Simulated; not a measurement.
# CH6BNO: molecular dynamics, part 2 of 2

Purpose: to follow the molecule's vibrations and see whether its bonds hold. The start is relaxed first. Runs: 250 steps of 1 fs under a Nosé-Hoover thermostat at 300 K; 250 steps of 0.25 fs under a Langevin thermostat at 1000 K. SMILES of the start: CB(N)O.

RKS BHLYP-D4/STO-3G. Earlier steps stand in the parts before.

### 10 The log goes on: dynamics from the last frame of an earlier run

Output, continued, shortened:

```text
md step   174: t =    43.50 fs  T =   620.4 K  F+E_penalty+E_count = -5278.16491917 eV  E_kin = 0.801870 eV  (26 SCF iters, 3 dispersion substeps)
[...]
md step   193: t =    48.25 fs  T =   576.6 K  F+E_penalty+E_count = -5278.11790303 eV  E_kin = 0.745319 eV  (26 SCF iters, 3 dispersion substeps)
[...]
md step   212: t =    53.00 fs  T =   552.7 K  F+E_penalty+E_count = -5278.05221653 eV  E_kin = 0.714449 eV  (26 SCF iters, 3 dispersion substeps)
[...]
md step   231: t =    57.75 fs  T =   616.4 K  F+E_penalty+E_count = -5278.16034147 eV  E_kin = 0.796697 eV  (26 SCF iters, 3 dispersion substeps)
[...]
md step   249: t =    62.25 fs  T =   517.7 K  F+E_penalty+E_count = -5278.03611249 eV  E_kin = 0.669228 eV  (27 SCF iters, 3 dispersion substeps)
[...]
Atom 0 at    -0.050660    -0.289781    -0.014352 Å, force     2.804872     0.264317    -1.359795 eV/Å
Atom 1 at     0.446856    -0.737850     1.184702 Å, force    -3.124119     0.609440     1.072379 eV/Å
Atom 2 at    -0.380834    -0.493665     1.707632 Å, force     0.682907    -0.819265     1.536170 eV/Å
Atom 3 at     1.026297    -0.369057    -0.911698 Å, force    -0.527016    -0.703928     0.499757 eV/Å
Atom 4 at     1.901356    -0.708462    -0.518018 Å, force     0.516664    -0.079341     0.054561 eV/Å
Atom 5 at     1.168226     0.198836    -1.711021 Å, force     0.069941     0.927445    -1.959001 eV/Å
Atom 6 at    -1.410476     0.342317    -0.477780 Å, force    -1.075823     1.146667    -0.308200 eV/Å
Atom 7 at    -1.718818    -0.204540    -1.369836 Å, force     0.203245     0.237634    -0.400683 eV/Å
Atom 8 at    -2.290729     0.205262     0.179582 Å, force     0.813549     0.569579     0.116405 eV/Å
Atom 9 at    -1.290086     1.447424    -0.776435 Å, force    -0.364219    -2.152548     0.748406 eV/Å
Dipole moment:    -0.063271     0.152091    -0.017823 e Å
```

Run time: 4.9 min. Hardware: 1 thread of Arm Neoverse V2, shared host; peak memory 0.083 GiB.

### 11 Frames and traces

One step in 13; energies are changes from step 0:

```
time (fs)  T (K)  potential energy change (meV/atom)
      0.0    900                                 0.0
      3.2    619                                39.3
      6.5    450                                58.0
      9.8    507                                56.7
     13.0    557                                57.9
     16.2    612                                50.1
     19.5    536                                56.4
     22.8    442                                65.0
     26.0    656                                37.4
     29.2    748                                22.5
     32.5    501                                54.8
     35.8    648                                33.4
     39.0    841                                13.8
     42.2    616                                47.3
     45.5    571                                53.7
     48.8    602                                51.7
     52.0    522                                61.7
     55.2    523                                59.2
     58.5    672                                42.1
     61.8    510                                60.1
     62.5    525                                58.3
```

time (fs), T (K) and a bar:
```
      0.0        900 ##############################
      2.8        645 ############
      5.5        487 #
      8.2        472 
     10.8        539 #####
     13.5        560 ######
     16.2        612 ##########
     19.0        535 ####
     21.8        488 #
     24.5        574 #######
     27.2        615 ##########
     30.0        703 ################
     32.5        501 ##
     35.2        625 ###########
     38.0        825 #########################
     40.8        704 ################
     43.5        620 ##########
     46.2        537 #####
     49.0        600 #########
     51.8        511 ###
     54.2        555 ######
     57.0        533 ####
     59.8        624 ###########
     62.5        525 ####
```

### 12 Frames from the trajectory

Extended XYZ, with forces in eV/Å:

```xyz
10
time_fs=7.8 T=455 dE=0.5874
B     0.106   -0.141    0.004   -2.440    1.172   -1.225
O     0.120   -0.315    1.384   -1.255    0.590   -1.334
H    -0.831    0.003    1.565    0.885   -0.625    0.864
N     1.233   -0.140   -0.797    0.713   -0.434   -1.464
H     2.102   -0.659   -0.597    0.033    0.444    0.115
H     1.123    0.069   -1.820    0.218   -0.446    1.135
C    -1.394    0.171   -0.778    1.758   -1.380    4.693
H    -1.593   -0.421   -1.613    0.086   -1.512   -1.906
H    -2.099   -0.177    0.005   -0.136    0.445   -0.785
H    -1.675    1.154   -1.038    0.139    1.746   -0.093
10
time_fs=15.5 T=633 dE=0.5119
B     0.083   -0.126   -0.029   -0.576   -0.373    2.565
O     0.089   -0.369    1.385    1.271    0.247   -1.892
H    -0.758   -0.120    1.885    0.395   -0.186   -1.387
N     1.252   -0.153   -0.869   -1.415    0.061   -0.317
H     2.157   -0.685   -0.792   -1.134    0.855    0.165
H     1.008    0.162   -1.849    0.953   -0.837    1.099
C    -1.365    0.162   -0.667    1.210    2.663    0.464
H    -1.511   -0.365   -1.569   -0.446   -0.981   -1.204
H    -2.133   -0.051    0.043   -0.763   -0.737    0.468
H    -1.542    1.235   -0.905    0.505   -0.712    0.038
10
time_fs=23.5 T=465 dE=0.6019
B     0.048   -0.130    0.031    2.322   -0.816   -3.082
O     0.117   -0.418    1.315    1.038   -0.460    2.981
H    -0.761   -0.260    1.783    0.643   -0.215   -0.595
N     1.195   -0.165   -0.910   -0.064   -0.361    0.419
H     2.157   -0.601   -0.783   -1.685    0.786    0.486
H     1.091    0.062   -1.939   -0.397   -0.337    1.652
C    -1.321    0.185   -0.557   -0.365    2.317   -3.767
H    -1.461   -0.370   -1.511    0.245    0.788    0.464
H    -2.191   -0.076    0.001   -0.649    0.345    1.119
H    -1.252    1.306   -0.806   -1.087   -2.047    0.323
10
time_fs=31.2 T=544 dE=0.4673
B     0.102   -0.175   -0.015   -4.464    0.984    1.962
O     0.198   -0.477    1.310   -0.029   -0.281    0.519
H    -0.765   -0.418    1.586    0.633   -0.110    0.674
N     1.096   -0.184   -0.882    5.126   -0.857   -1.732
H     2.052   -0.460   -0.506   -1.226    0.483   -1.537
H     0.964   -0.068   -1.908    0.625   -0.057    0.915
C    -1.325    0.254   -0.547   -0.310    1.089   -3.201
H    -1.457   -0.262   -1.565   -0.473    0.811    2.028
H    -2.141    0.039    0.136   -0.314   -0.427   -0.129
H    -1.415    1.363   -0.785    0.432   -1.635    0.500
10
time_fs=39.0 T=841 dE=0.1380
B     0.000   -0.189   -0.012    2.420   -0.168    0.719
O     0.293   -0.554    1.325   -1.693    0.516   -1.574
H    -0.617   -0.579    1.769    0.629    0.078    0.189
N     1.104   -0.231   -0.882    1.183    0.019   -0.254
H     2.119   -0.311   -0.600   -1.535   -0.210   -0.242
H     0.997   -0.112   -1.906    0.110    0.194    0.552
C    -1.364    0.329   -0.581   -2.305   -2.315    0.536
H    -1.729   -0.181   -1.501    0.851    0.558    0.463
H    -2.135    0.046    0.155    0.035    0.470   -0.208
H    -1.448    1.387   -0.718    0.305    0.857   -0.182
10
time_fs=47.0 T=566 dE=0.5529
B    -0.042   -0.218    0.037    2.263   -0.240   -2.029
O     0.349   -0.625    1.290    0.039    0.137   -0.332
H    -0.266   -0.671    2.082   -0.502    0.389   -1.001
N     1.131   -0.296   -0.910   -1.960    0.329    1.717
H     2.136   -0.358   -0.639   -0.973   -0.164    0.231
H     1.056   -0.002   -1.892   -0.233    0.106    0.058
C    -1.464    0.360   -0.588    1.106   -2.905    3.248
H    -1.744   -0.058   -1.528   -0.165   -0.640   -0.769
H    -2.274    0.227    0.152    0.236    0.057   -0.673
H    -1.318    1.373   -0.717    0.189    2.931   -0.449
10
time_fs=54.8 T=539 dE=0.5678
B     0.026   -0.260   -0.009   -3.953    0.423    1.651
O     0.406   -0.686    1.232   -0.010   -0.032    0.826
H    -0.222   -0.574    2.008   -0.263    0.050   -0.973
N     1.070   -0.342   -0.895    0.499   -0.064   -0.323
H     2.001   -0.523   -0.509    0.258   -0.012   -0.343
H     1.040    0.161   -1.764    0.358    0.303   -1.230
C    -1.497    0.351   -0.531    2.714   -0.219    1.912
H    -1.694   -0.050   -1.480   -0.606   -1.128   -1.664
H    -2.434    0.394    0.043    0.798   -0.803    0.373
H    -1.276    1.369   -0.741    0.205    1.481   -0.230
10
time_fs=62.5 T=525 dE=0.5827
B    -0.051   -0.290   -0.014    2.805    0.264   -1.360
O     0.447   -0.738    1.185   -3.124    0.609    1.072
H    -0.381   -0.494    1.708    0.683   -0.819    1.536
N     1.026   -0.369   -0.912   -0.527   -0.704    0.500
H     1.901   -0.709   -0.518    0.517   -0.079    0.055
H     1.168    0.199   -1.711    0.070    0.927   -1.959
C    -1.411    0.342   -0.478   -1.076    1.147   -0.308
H    -1.719   -0.204   -1.370    0.203    0.238   -0.401
H    -2.291    0.205    0.180    0.814    0.570    0.116
H    -1.290    1.447   -0.776   -0.364   -2.152    0.748
```

On run 2: Against a set 1000 K the second half averages 601 K with a spread of 89 K; 47 meV/atom has gone into potential energy, and a thermostat that acts over some 1000 fs has not made it up in 62 fs. The bonds all hold.

### 13 Summary of results

The summary covers parts 1 to 2.

| quantity | value |
| --- | --- |
| relaxation of the start | 10 moves, 1.691 eV lower |
| run 1: length | 250 steps of 1 fs |
| run 1: temperature, first and last step | 300 and 187 K |
| run 1: temperature, second half | mean 172 K, from 84 to 264 K |
| run 1: potential energy, second half | +17 meV/atom from this run's first step |
| run 1: largest change of the conserved energy | 0.69 meV/atom |
| run 1: bonds formed or broken | 0 |
| run 2: length | 250 steps of 0.25 fs |
| run 2: temperature, first and last step | 900 and 525 K |
| run 2: temperature, second half | mean 601 K, from 491 to 858 K |
| run 2: potential energy, second half | +47 meV/atom from this run's first step |
| run 2: bonds formed or broken | 0 |

Mean temperatures of the second halves: 172 K, 601 K. No bond formed or broke in any run. A run of 62 fs with 10 atoms shows the motion but fixes no equilibrium value. The nuclei move classically, without zero-point motion, which matters most for hydrogen. The basis is very small, so the numbers are rough.
